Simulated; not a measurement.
# CaReO3: what a guessed cell relaxes into, part 4 of 4

The task: take a trial cell of CaReO3 to zero force and stress.

DFT PBE, scalar-relativistic, plane waves, PAW. The steps go on from the part before.

## 5. Full relaxation

The end of the coarse run is made exact in the group found at a tolerance of 0.06 Å and reduced to its primitive cell. 

Input file input.yaml:

```yaml
crystal:
  lattice:
    - [3.0172195711, 0.0, 0.0]
    - [0.0, 3.0172195711, 0.0]
    - [0.0, 0.0, 8.2645711671]
  atoms:
    - { symbol: Ca, position: [0.0, 0.0, 0.0] }
    - { symbol: Re, position: [0.0, 0.0, 0.5] }
    - { symbol: O, position: [0.5, 0.5, 0.0937607012] }
    - { symbol: O, position: [0.5, 0.5, 0.9062392988] }
    - { symbol: O, position: [0.5, 0.5, 0.5] }
basis:
  ecutwfc: 420
kpoints:
  mp_grid: { grid: [12, 12, 6] }
hamiltonian:
  xc: pbe
scf:
  occupations: { method: gaussian, width: 0.1 }
output:
  forces: true
  stress: true
  eigenvalues: true
relax:
  adjacent_minimum: "off"
  f_tol: 0.01
  max_steps: 80
  cell: { stress_tol: 0.05 }
```

On the command line:

```
$ dft run input.yaml --threads 1 --pin off --max-ram 2560MiB --backend cpu --events-out ev --progress --plain --runs-dir out
```

The log of the run:

```text
Warning: RAYON_NUM_THREADS=1 ignored (pool sized by the plan → 1); use --threads N
[... 10 set-up lines as earlier in the session ...]
Crystal: 5 atoms, lattice volume = 75.237 Å³
Basis set: ecut = 420 eV, 1435 PW (Γ), exchange–correlation on 48×48×120 points (8 copies of the dense FFT grid, shifted against one another)
Bands: 27, of which v1, the nominal top of the filled ones, is band 22 counted from 1 (21 counted from 0)
[... 2 set-up lines as earlier in the session ...]
k-points: 112 of 864
[... 7 set-up lines as earlier in the session ...]
Initial density: superposition of atomic densities (neutral atoms: chi_scale 0, normalization atom), corrected by the library's trained network
[... 2 set-up lines as earlier in the session ...]
SCF iter   1: F=—  HF=-14383.074893 eV  |F-HF|=—  |Δ(HF+E_count)|=         —  Δρ=1.19e-2  dr2=2.26e-1  ethr=1.77e-3  ⟨swp⟩=7.7  Hψ=14503  notcnv=0
preconditioner: auto → LDOS  [metal: Δε(μ)=0.009 eV  Ē_g=12.573 eV  σ=0.100 eV  W_gap=0.05  n_scr=18 (ndim 8)  ℏωp=24.6 eV  f_vac=0.113  D(μ)=3.98/eV (n_scr^D=48)  β→1.0]
SCF iter   2: F=—  HF=-14383.005779 eV  |F-HF|=—  |Δ(HF+E_count)|=   6.91e-2  Δρ=4.97e-3  dr2=2.93e-2  ethr=5.26e-4  ⟨swp⟩=2.2  Hψ=5370  notcnv=0  defer=68
SCF iter   3: F=—  HF=-14383.001637 eV  |F-HF|=—  |Δ(HF+E_count)|=   4.14e-3  Δρ=2.16e-3  dr2=5.97e-3  ethr=6.81e-5  ⟨swp⟩=2.0  Hψ=5922  notcnv=0  defer=55
SCF iter   4: F=—  HF=-14383.000337 eV  |F-HF|=—  |Δ(HF+E_count)|=   1.30e-3  Δρ=6.97e-4  dr2=8.79e-4  ethr=1.39e-5  ⟨swp⟩=2.0  Hψ=3750  notcnv=0  defer=55
SCF iter   5: F=—  HF=-14383.000106 eV  |F-HF|=—  |Δ(HF+E_count)|=   2.31e-4  Δρ=2.88e-4  dr2=9.78e-5  ethr=2.04e-6  ⟨swp⟩=2.0  Hψ=4403  notcnv=0  defer=55
SCF iter   6: F=—  HF=-14383.000069 eV  |F-HF|=—  |Δ(HF+E_count)|=   3.66e-5  Δρ=1.37e-4  dr2=1.43e-5  ethr=2.28e-7  ⟨swp⟩=2.0  Hψ=4078  notcnv=0  defer=55
SCF iter   7: F=—  HF=-14383.000070 eV  |F-HF|=—  |Δ(HF+E_count)|=   4.11e-7  Δρ=4.63e-5  dr2=2.05e-6  ethr=3.32e-8  ⟨swp⟩=2.0  Hψ=4213  notcnv=0  defer=55
SCF iter   8: F=—  HF=-14383.000070 eV  |F-HF|=—  |Δ(HF+E_count)|=   2.61e-7  Δρ=1.84e-5  dr2=4.17e-7  ethr=4.77e-9  ⟨swp⟩=2.0  Hψ=3729  notcnv=0  defer=55
SCF iter   9: F=-14383.000070 eV  HF=-14383.000070 eV  |F-HF|=3.08e-8  |Δ(HF+E_count)|=   8.01e-8  Δρ=6.23e-6  dr2=4.69e-8  ethr=2.33e-10  ⟨swp⟩=7.2  Hψ=11722  notcnv=0
the search or the solves at the SCF's close seem to have found levels that the self-consistency loop had missed (the run counts 1). By its estimate they hold under 1e-12 electrons; where the run keeps them, the occupations were computed again with them
SCF 1 converged in 9 iterations: F = -14383.000070 eV  dr2 = 4.69e-8
relax step   1: F+E_penalty+E_count = -14383.00006966 eV  Δ(F+E_penalty+E_count) = +0.000e0 eV  max|allowed force component| = 2.851e-2 eV/Å  Δτ_max = 0.0000 Å  P = -0.080 GPa  Ω = 75.237 Å³  (9 SCF iters, dr2 threshold 1.00e-7 eV, accepted)
Crystal: 5 atoms, lattice volume = 75.313 Å³
[... 2 set-up lines as earlier in the session ...]
iter 1 solved again at ethr=1.91e-7 eV; its pass at ethr=3.10e-3 eV (dr2=8.21e-5 eV) is discarded
SCF iter   1: F=—  HF=-14382.999920 eV  |F-HF|=—  |Δ(HF+E_count)|=         —  Δρ=5.56e-4  dr2=9.28e-5  ethr=1.91e-7  ⟨swp⟩=2.4  Hψ=15307  notcnv=0
preconditioner: auto → LDOS  [metal: Δε(μ)=0.004 eV  Ē_g=12.200 eV  σ=0.100 eV  W_gap=0.02  n_scr=18 (ndim 8)  ℏωp=24.6 eV  f_vac=0.130  D(μ)=4.31/eV (n_scr^D=48)  β→1.0]
SCF iter   2: F=—  HF=-14382.999886 eV  |F-HF|=—  |Δ(HF+E_count)|=   3.44e-5  Δρ=3.12e-4  dr2=5.40e-5  ethr=1.91e-7  ⟨swp⟩=2.0  Hψ=5102  notcnv=0
SCF iter   3: F=—  HF=-14382.999873 eV  |F-HF|=—  |Δ(HF+E_count)|=   1.23e-5  Δρ=1.08e-4  dr2=8.20e-6  ethr=1.26e-7  ⟨swp⟩=2.1  Hψ=4169  notcnv=0
SCF iter   4: F=—  HF=-14382.999872 eV  |F-HF|=—  |Δ(HF+E_count)|=   8.88e-7  Δρ=1.99e-5  dr2=3.54e-7  ethr=1.91e-8  ⟨swp⟩=2.0  Hψ=3518  notcnv=0
SCF iter   5: F=-14382.999872 eV  HF=-14382.999872 eV  |F-HF|=5.87e-9  |Δ(HF+E_count)|=   7.29e-8  Δρ=3.79e-6  dr2=2.59e-8  ethr=1.18e-10  ⟨swp⟩=3.2  Hψ=11631  notcnv=0
SCF 2 converged in 5 iterations: F = -14382.999872 eV  dr2 = 2.59e-8
relax step   2: F+E_penalty+E_count = -14382.99987241 eV  Δ(F+E_penalty+E_count) = +1.973e-4 eV  max|allowed force component| = 1.692e-2 eV/Å  Δτ_max = 0.0014 Å  P = -0.019 GPa  Ω = 75.313 Å³  energy of the carried Pulay correction = -2.478e-4 eV  (5 SCF iters, dr2 threshold 5.08e-8 eV, accepted)
Crystal: 5 atoms, lattice volume = 75.460 Å³
iter 1 solved again at ethr=4.79e-7 eV; its pass at ethr=3.10e-3 eV (dr2=2.06e-4 eV) is discarded
SCF iter   1: F=—  HF=-14382.999491 eV  |F-HF|=—  |Δ(HF+E_count)|=         —  Δρ=8.53e-4  dr2=2.34e-4  ethr=4.79e-7  ⟨swp⟩=2.2  Hψ=15311  notcnv=0
preconditioner: auto → LDOS  [metal: Δε(μ)=0.003 eV  Ē_g=12.199 eV  σ=0.100 eV  W_gap=0.02  n_scr=18 (ndim 8)  ℏωp=24.6 eV  f_vac=0.133  D(μ)=4.32/eV (n_scr^D=48)  β→1.0]
SCF iter   2: F=—  HF=-14382.999486 eV  |F-HF|=—  |Δ(HF+E_count)|=   5.00e-6  Δρ=4.79e-4  dr2=1.27e-4  ethr=4.79e-7  ⟨swp⟩=2.0  Hψ=5088  notcnv=0
SCF iter   3: F=—  HF=-14382.999460 eV  |F-HF|=—  |Δ(HF+E_count)|=   2.57e-5  Δρ=1.81e-4  dr2=2.28e-5  ethr=2.95e-7  ⟨swp⟩=2.4  Hψ=4795  notcnv=0
SCF iter   4: F=—  HF=-14382.999420 eV  |F-HF|=—  |Δ(HF+E_count)|=   4.07e-5  Δρ=3.64e-5  dr2=1.18e-6  ethr=5.30e-8  ⟨swp⟩=2.0  Hψ=3459  notcnv=0
SCF iter   5: F=—  HF=-14382.999420 eV  |F-HF|=—  |Δ(HF+E_count)|=   4.54e-8  Δρ=6.85e-6  dr2=6.56e-8  ethr=2.75e-9  ⟨swp⟩=2.0  Hψ=3700  notcnv=0
SCF iter   6: F=-14382.999420 eV  HF=-14382.999420 eV  |F-HF|=1.51e-9  |Δ(HF+E_count)|=   9.02e-9  Δρ=2.50e-6  dr2=5.70e-9  ethr=4.16e-11  ⟨swp⟩=5.0  Hψ=10735  notcnv=0
the search or the solves at the SCF's close seem to have found levels that the self-consistency loop had missed (the run counts 1). By its estimate they hold under 1e-12 electrons; where the run keeps them, the occupations were computed again with them
SCF 3 converged in 6 iterations: F = -14382.999420 eV  dr2 = 5.70e-9
relax step   3: F+E_penalty+E_count = -14382.99941967 eV  Δ(F+E_penalty+E_count) = +4.527e-4 eV  max|allowed force component| = 1.780e-3 eV/Å  Δτ_max = 0.0021 Å  P = +0.007 GPa  Ω = 75.460 Å³  energy of the carried Pulay correction = -7.247e-4 eV  (6 SCF iters, dr2 threshold 1.79e-8 eV, accepted)
[... 1 set-up line as earlier in the session ...]
iter 1 solved again at ethr=1.05e-7 eV; its pass at ethr=3.10e-3 eV (dr2=4.51e-5 eV) is discarded
SCF iter   1: F=—  HF=-14382.999999 eV  |F-HF|=—  |Δ(HF+E_count)|=         —  Δρ=4.26e-5  dr2=8.65e-8  ethr=1.05e-7  ⟨swp⟩=3.4  Hψ=22817  notcnv=0
preconditioner: auto → LDOS  [metal: Δε(μ)=0.006 eV  Ē_g=12.206 eV  σ=0.100 eV  W_gap=0.03  n_scr=18 (ndim 8)  ℏωp=24.6 eV  f_vac=0.133  D(μ)=4.30/eV (n_scr^D=48)  β→1.0]
SCF iter   2: F=—  HF=-14382.999991 eV  |F-HF|=—  |Δ(HF+E_count)|=   7.17e-6  Δρ=9.08e-6  dr2=3.79e-8  ethr=2.01e-10  ⟨swp⟩=2.2  Hψ=5332  notcnv=0
SCF iter   3: F=—  HF=-14382.999991 eV  |F-HF|=—  |Δ(HF+E_count)|=   1.27e-8  Δρ=4.42e-6  dr2=1.18e-8  ethr=8.82e-11  ⟨swp⟩=2.0  Hψ=4695  notcnv=0
SCF iter   4: F=—  HF=-14382.999991 eV  |F-HF|=—  |Δ(HF+E_count)|=   5.34e-9  Δρ=9.87e-7  dr2=7.38e-10  ethr=2.76e-11  ⟨swp⟩=2.0  Hψ=4423  notcnv=0
SCF iter   5: F=—  HF=-14382.999991 eV  |F-HF|=—  |Δ(HF+E_count)|=   1.44e-9  Δρ=4.31e-7  dr2=1.59e-10  ethr=1.72e-12  ⟨swp⟩=2.5  Hψ=4541  notcnv=0
SCF iter   6: F=-14382.999991 eV  HF=-14382.999991 eV  |F-HF|=2.00e-11  |Δ(HF+E_count)|=  9.64e-11  Δρ=1.65e-7  dr2=2.21e-11  ethr=1.00e-12  ⟨swp⟩=4.2  Hψ=10267  notcnv=0
SCF 4 converged in 6 iterations: F = -14382.999991 eV  dr2 = 2.21e-11
relax step   4: F+E_penalty+E_count = -14382.99999133 eV  Δ(F+E_penalty+E_count) = -5.717e-4 eV  max|allowed force component| = 1.997e-3 eV/Å  Δτ_max = 0.0000 Å  P = +0.020 GPa  Ω = 75.460 Å³  stress off target by 5.73e-2 GPa  SCF on the basis re-selected at this cell (its energy is not comparable with the rows above)  (6 SCF iters)
basis re-selected at this cell: Δ(F+E_penalty+E_count) = -5.717e-4 eV, ΔP = +0.014 GPa vs the last step (what re-selecting the basis moved, of the pressure what is left beyond the Pulay correction that the steps carried, after the strain that the cell walked since its last selection, with what the two solves' SCF thresholds leave and, on support functions, any second-order correction that the steps lacked; it is no measure of the basis error at this ecutwfc). This SCF's stress stands 5.73e-2 GPa from its target on what of the cell is left free (relax.cell.stress_tol is 5.00e-2 GPa) and its largest allowed force component is 2.00e-3 eV/Å (relax.f_tol is 1.00e-2 eV/Å): not within both, so this SCF does not close the relaxation
Crystal: 5 atoms, lattice volume = 75.227 Å³
iter 1 solved again at ethr=1.14e-6 eV; its pass at ethr=3.10e-3 eV (dr2=4.92e-4 eV) is discarded
SCF iter   1: F=—  HF=-14383.000790 eV  |F-HF|=—  |Δ(HF+E_count)|=         —  Δρ=1.23e-3  dr2=5.58e-4  ethr=1.14e-6  ⟨swp⟩=2.6  Hψ=15737  notcnv=0
preconditioner: auto → LDOS  [metal: Δε(μ)=0.008 eV  Ē_g=12.217 eV  σ=0.100 eV  W_gap=0.05  n_scr=18 (ndim 8)  ℏωp=24.6 eV  f_vac=0.127  D(μ)=4.26/eV (n_scr^D=48)  β→1.0]
SCF iter   2: F=—  HF=-14383.000768 eV  |F-HF|=—  |Δ(HF+E_count)|=   2.23e-5  Δρ=7.56e-4  dr2=3.19e-4  ethr=1.14e-6  ⟨swp⟩=2.0  Hψ=5102  notcnv=0
SCF iter   3: F=—  HF=-14383.000703 eV  |F-HF|=—  |Δ(HF+E_count)|=   6.49e-5  Δρ=2.56e-4  dr2=4.88e-5  ethr=7.42e-7  ⟨swp⟩=2.2  Hψ=4347  notcnv=0
SCF iter   4: F=—  HF=-14383.000659 eV  |F-HF|=—  |Δ(HF+E_count)|=   4.36e-5  Δρ=4.81e-5  dr2=2.13e-6  ethr=1.14e-7  ⟨swp⟩=1.0  Hψ=3026  notcnv=0
SCF iter   5: F=—  HF=-14383.000660 eV  |F-HF|=—  |Δ(HF+E_count)|=   1.96e-7  Δρ=9.88e-6  dr2=1.45e-7  ethr=4.95e-9  ⟨swp⟩=2.0  Hψ=3886  notcnv=0
SCF iter   6: F=—  HF=-14383.000660 eV  |F-HF|=—  |Δ(HF+E_count)|=   4.45e-8  Δρ=4.57e-6  dr2=1.37e-8  ethr=3.36e-10  ⟨swp⟩=2.0  Hψ=3963  notcnv=0
SCF iter   7: F=-14383.000660 eV  HF=-14383.000660 eV  |F-HF|=1.37e-9  |Δ(HF+E_count)|=   3.13e-9  Δρ=2.16e-6  dr2=3.29e-9  ethr=1.91e-11  ⟨swp⟩=4.6  Hψ=10108  notcnv=0
the search or the solves at the SCF's close seem to have found levels that the self-consistency loop had missed (the run counts 1). By its estimate they hold under 1e-12 electrons; where the run keeps them, the occupations were computed again with them
SCF 5 converged in 7 iterations: F = -14383.000660 eV  dr2 = 3.29e-9
relax step   5: F+E_penalty+E_count = -14383.00065968 eV  Δ(F+E_penalty+E_count) = -6.683e-4 eV  max|allowed force component| = 4.227e-3 eV/Å  Δτ_max = 0.0028 Å  P = -0.026 GPa  Ω = 75.227 Å³  energy of the carried Pulay correction = +6.042e-4 eV  (7 SCF iters, dr2 threshold 8.22e-9 eV, accepted)
iter 1 solved again at ethr=1.05e-7 eV; its pass at ethr=3.10e-3 eV (dr2=4.50e-5 eV) is discarded
SCF iter   1: F=—  HF=-14383.000143 eV  |F-HF|=—  |Δ(HF+E_count)|=         —  Δρ=2.41e-5  dr2=5.76e-8  ethr=1.05e-7  ⟨swp⟩=3.5  Hψ=22786  notcnv=0
preconditioner: auto → LDOS  [metal: Δε(μ)=0.006 eV  Ē_g=12.206 eV  σ=0.100 eV  W_gap=0.03  n_scr=18 (ndim 8)  ℏωp=24.6 eV  f_vac=0.128  D(μ)=4.30/eV (n_scr^D=48)  β→1.0]
SCF iter   2: F=—  HF=-14383.000108 eV  |F-HF|=—  |Δ(HF+E_count)|=   3.48e-5  Δρ=6.23e-6  dr2=1.72e-8  ethr=1.34e-10  ⟨swp⟩=2.4  Hψ=5493  notcnv=0
SCF iter   3: F=—  HF=-14383.000108 eV  |F-HF|=—  |Δ(HF+E_count)|=   1.70e-9  Δρ=1.94e-6  dr2=2.43e-9  ethr=3.99e-11  ⟨swp⟩=2.0  Hψ=4466  notcnv=0
SCF iter   4: F=—  HF=-14383.000108 eV  |F-HF|=—  |Δ(HF+E_count)|=  1.27e-11  Δρ=1.50e-6  dr2=1.46e-9  ethr=5.65e-12  ⟨swp⟩=2.0  Hψ=4625  notcnv=0
SCF iter   5: F=—  HF=-14383.000108 eV  |F-HF|=—  |Δ(HF+E_count)|=  2.40e-10  Δρ=3.37e-7  dr2=1.00e-10  ethr=3.40e-12  ⟨swp⟩=2.0  Hψ=3716  notcnv=0
SCF iter   6: F=-14383.000108 eV  HF=-14383.000108 eV  |F-HF|=0.00e0  |Δ(HF+E_count)|=  2.18e-11  Δρ=8.08e-8  dr2=6.23e-12  ethr=1.00e-12  ⟨swp⟩=4.2  Hψ=10071  notcnv=0
SCF 6 converged in 6 iterations: F = -14383.000108 eV  dr2 = 6.23e-12
relax step   6: F+E_penalty+E_count = -14383.00010842 eV  Δ(F+E_penalty+E_count) = +5.513e-4 eV  max|allowed force component| = 4.393e-3 eV/Å  Δτ_max = 0.0000 Å  P = -0.033 GPa  Ω = 75.227 Å³  stress off target by 4.86e-2 GPa  SCF on the basis re-selected at this cell (its energy is not comparable with the rows above)  (6 SCF iters)
basis re-selected at this cell: Δ(F+E_penalty+E_count) = +5.513e-4 eV, ΔP = -0.007 GPa vs the last step (what re-selecting the basis moved, of the pressure what is left beyond the Pulay correction that the steps carried, after the strain that the cell walked since its last selection, with what the two solves' SCF thresholds leave and, on support functions, any second-order correction that the steps lacked; it is no measure of the basis error at this ecutwfc). This SCF's stress stands 4.86e-2 GPa from its target on what of the cell is left free (relax.cell.stress_tol is 5.00e-2 GPa) and its largest allowed force component is 4.39e-3 eV/Å (relax.f_tol is 1.00e-2 eV/Å): within both
SCF converged after 6 iterations
Free energy (F): -14383.000108 eV
Harris-Foulkes:  -14383.000108 eV  (|F-HF|=0.00e0)
Internal energy: -14382.978613 eV  (E = F + TS)
E sigma→0 (E₀):  -14382.989360 eV
Entropy (-TS):   -0.021496 eV (-4.299 meV/atom)
Fermi energy:    8.341536 eV
--- Per-component energies (eV) ---
  E_band       = -440.834413
  E_kinetic    = 1339.071564
  E_local      = -3651.131243  (includes V_loc(G=0)·N_el)
  E_nonlocal   = 262.431368
  E_hartree    = 1337.326269
  E_xc         = -757.979115
  E_vxc        = -751.883811  (∫ρ·V_xc dr)
  E_paw        = -9991.382886  (= ΣΔE_a)
  E_vpaw       = -313.981942  (= ΣTr[D̂ρ^β])
  E_aug_tail   = 0.007024  (compensation charges beyond the density's cutoff)
  E_ewald      = -2921.321594
  E_smearing   = -0.021496  (= −TS)
  E_closure    = 0.000000  (closes the sum)
  Σ components = -14383.000108   (vs F -14383.000108, Δ=0.00e0)
--- Forces (eV/Å), atoms counted from 1 ---
  atom   1  Ca    -0.00000000     0.00000000     0.00000000
  atom   2  Re    -0.00000000     0.00000000     0.00000000
  atom   3  O      0.00000000     0.00000000    -0.00439299
  atom   4  O     -0.00000000    -0.00000000     0.00439299
  atom   5  O      0.00000000     0.00000000     0.00000000
  max |Σ_I F_I| component: 4.34e-19 eV/Å
--- Stress (GPa, compression-positive) ---
       -0.025308      -0.000000       0.000000
       -0.000000      -0.025308      -0.000000
        0.000000      -0.000000      -0.048641
  P = ⅓ Tr σ = -0.0331 GPa (-0.331 kbar)
--- Band table (eV; the first three rows and the last of 112) ---
  k-point 0: bands = ["-72.4039", "-34.4814", "-34.4814", "-33.6547", "-29.7290", "-13.1056", "-12.3898", "-11.1161", "-10.5111", "-10.5111", "-6.1269", "2.6376", "2.6685", "2.6685", "2.6750", "3.8704", "5.3504", "5.3504", "7.0922", "7.6061", "7.6061", "8.0203", "8.4673", "8.4673", "9.1504", "10.4524", "11.9709"]
  k-point 1: bands = ["-72.4039", "-34.4814", "-34.4814", "-33.6547", "-29.7290", "-13.1054", "-12.3900", "-11.1160", "-10.5111", "-10.5111", "-6.1266", "2.4495", "2.6685", "2.6685", "2.8896", "3.8704", "5.3503", "5.3503", "7.0057", "7.6079", "7.6079", "8.0203", "8.4653", "8.4653", "9.1307", "10.6653", "11.9707"]
  k-point 2: bands = ["-72.4039", "-34.4814", "-34.4814", "-33.6547", "-29.7290", "-13.1052", "-12.3904", "-11.1159", "-10.5111", "-10.5111", "-6.1260", "2.3116", "2.6683", "2.6683", "3.0830", "3.8704", "5.3496", "5.3496", "6.8398", "7.6115", "7.6115", "8.0203", "8.4611", "8.4611", "9.1038", "11.1928", "11.9703"]
  k-point 111: bands = ["-72.3800", "-34.7260", "-34.7260", "-33.6051", "-29.4397", "-12.7145", "-12.3820", "-11.3712", "-11.3712", "-10.4947", "-6.3082", "1.5104", "1.5104", "3.1937", "3.6758", "4.6926", "4.6926", "5.9562", "5.9562", "6.4342", "6.4342", "8.4344", "9.7602", "9.9855", "12.0638", "13.8582", "14.8764"]
--- Relaxed structure (4 steps of the walk, 4 accepted, 2 SCFs on fresh bases) ---
  F+E_penalty+E_count = -14383.00010842 eV   max|allowed force component| = 4.393e-3 eV/Å   (the final SCF, on the basis selected at the relaxed cell)
  cell:  # Å, volume = 75.2265 Å³
    - [3.017113963313081, 1.2732423704807765e-33, 1.630266413554778e-33]
    - [1.2732423704807765e-33, 3.017113963313081, -6.615698533106196e-33]
    - [5.219591381143318e-33, -1.81212901674908e-32, 8.263946062116812]
  atoms:
    - { symbol: Ca, position: [-4.940940201556962e-34, -4.188927906043447e-36, -2.0989878856418794e-20] }
    - { symbol: Re, position: [2.5941432103854807e-34, 3.3960236952566587e-35, 0.49999999999999994] }
    - { symbol: O, position: [0.49999999999999994, 0.49999999999999994, 0.09368285439125286] }
    - { symbol: O, position: [0.49999999999999994, 0.49999999999999994, 0.9063171456087469] }
    - { symbol: O, position: [0.49999999999999994, 0.49999999999999994, 0.49999999999999994] }
```

Wall time 68 s (1 thread of Arm Neoverse V2, shared host); peak memory 0.47 GiB.

The steps of the relaxation:

```
step  E - E(step 1) (eV/cell)  largest force component (eV/Å)  pressure (GPa)  volume (Å³)
   1                   0.0000                          0.0285           -0.08        75.24
   2                   0.0002                          0.0169           -0.02        75.31
   3                   0.0006                          0.0018            0.01        75.46
   4                   0.0001                          0.0020            0.02        75.46
   5                  -0.0006                          0.0042           -0.03        75.23
   6                   0.0000                          0.0044           -0.03        75.23
```

Step 1 is the start. Steps 4, 6 each repeat the geometry before them on a plane-wave basis chosen anew, so the energy can jump there without any move.

|  | before | after | change |
| --- | --- | --- | --- |
| a (Å) | 3.017 | 3.017 | 0.0 % |
| b (Å) | 3.017 | 3.017 | 0.0 % |
| c (Å) | 8.265 | 8.264 | 0.0 % |
| volume (Å³/atom) | 15.05 | 15.05 | 0.0 % |
| shortest distance (Å) | 1.550 | 1.548 | -0.1 % |
| space group (0.01 Å) | P4/mmm | P4/mmm | same |

The run keeps the 16 symmetry operations of the start, so it could not have lowered the symmetry.

## 6. Changing settings: hubbard.sites [{species: Re, l: d, u_eff: 1.0}], hubbard.double_counting amf, eigensolver.kind davidson

Input file input.yaml:

```yaml
crystal:
  lattice:
    - [3.0171139633, 0.0, 0.0]
    - [0.0, 3.0171139633, 0.0]
    - [0.0, 0.0, 8.2639460621]
  atoms:
    - { symbol: Ca, position: [0.0, 0.0, 0.0] }
    - { symbol: Re, position: [0.0, 0.0, 0.5] }
    - { symbol: O, position: [0.5, 0.5, 0.0936828544] }
    - { symbol: O, position: [0.5, 0.5, 0.9063171456] }
    - { symbol: O, position: [0.5, 0.5, 0.5] }
basis:
  ecutwfc: 420
kpoints:
  mp_grid: { grid: [12, 12, 6] }
hamiltonian:
  xc: pbe
  hubbard: { sites: [{ species: Re, l: d, u_eff: 1.0 }], double_counting: amf }
scf:
  occupations: { method: gaussian, width: 0.1 }
  eigensolver: { kind: davidson }
output:
  forces: true
  eigenvalues: true
  stress: true
```

On the command line:

```
$ dft run input.yaml --threads 1 --pin off --max-ram 2560MiB --backend cpu --events-out ev --progress --plain --runs-dir out
```

The log of the run (excerpt; [...] marks lines left out):

```text
Warning: RAYON_NUM_THREADS=1 ignored (pool sized by the plan → 1); use --threads N
Ca: projections on atomic orbitals take those of the free atom [Ne] 3s2 3p6 4s2, of charge +0.00 (hamiltonian.pseudopotentials.projection_atoms); the dataset's partial waves leave at most 2.9e-7 of an orbital's norm unspanned inside its sphere
[...]
  atom   3  O     -0.00000000     0.00000000    -0.01708065
  atom   4  O      0.00000000     0.00000000     0.01708065
  atom   5  O      0.00000000    -0.00000000     0.00000000
[...]
--- Stress (GPa, compression-positive) ---
        0.241821       0.000000       0.000000
        0.000000       0.241821       0.000000
        0.000000       0.000000      -0.188367
  P = ⅓ Tr σ = 0.0984 GPa (0.984 kbar)
--- Band table (eV; the first three rows and the last of 112) ---
[... band rows left out ...]
[...]
Occupation matrices written to <dir>
```

It took 25 s on 1 thread of Arm Neoverse V2, shared host; peak memory 0.55 GiB.

| run | ending | energy change | pressure (GPa) | gap (eV) | force (eV/Å) | cycles | time |
| --- | --- | --- | --- | --- | --- | --- | --- |
| step 5 | converged | 0 | 0.0 | 0.00 | 0.00 | - | 68 s |
| variant | converged | -25.3 meV/atom (U changed: no physical gain or loss) | 0.1 | 0.00 | 0.02 | 14 | 25 s |

Changing the Hubbard U and solver moves the energy by -25.3 meV/atom. The U term adds an energy of its own, so the shift says nothing about which run is better.

## 7. Summary of results

What follows sums up all 4 parts. Changes of volume or cell count from the first structure of part 1.

| quantity | value |
| --- | --- |
| symmetry at the end (tolerance 0.05 Å) | space group P4/mmm (No. 123) |
| conventional cell | a = 3.017 Å, b = 3.017 Å, c = 8.264 Å, α = 90.00°, β = 90.00°, γ = 90.00° |
| volume | 15.05 Å³/atom |
| energy over the elements (uncorrected; H, N, O, F and Cl as molecules) | -0.63 eV/atom |
| gap on the mesh | none (metal) |

The space group P4/mmm (No. 123) is kept, and the volume per atom shrinks by 8.2 % from the first guess. A negative formation energy is needed for stability but isn't enough; other structures and compounds were not set against it here. No finished test with a distortion of lower symmetry is shown, so the end may be a saddle point. The runs treat Re without spin-orbit coupling. Some metallic runs here have no spin polarisation while others do, so their energies compare only roughly. Other magnetic orders were not searched.
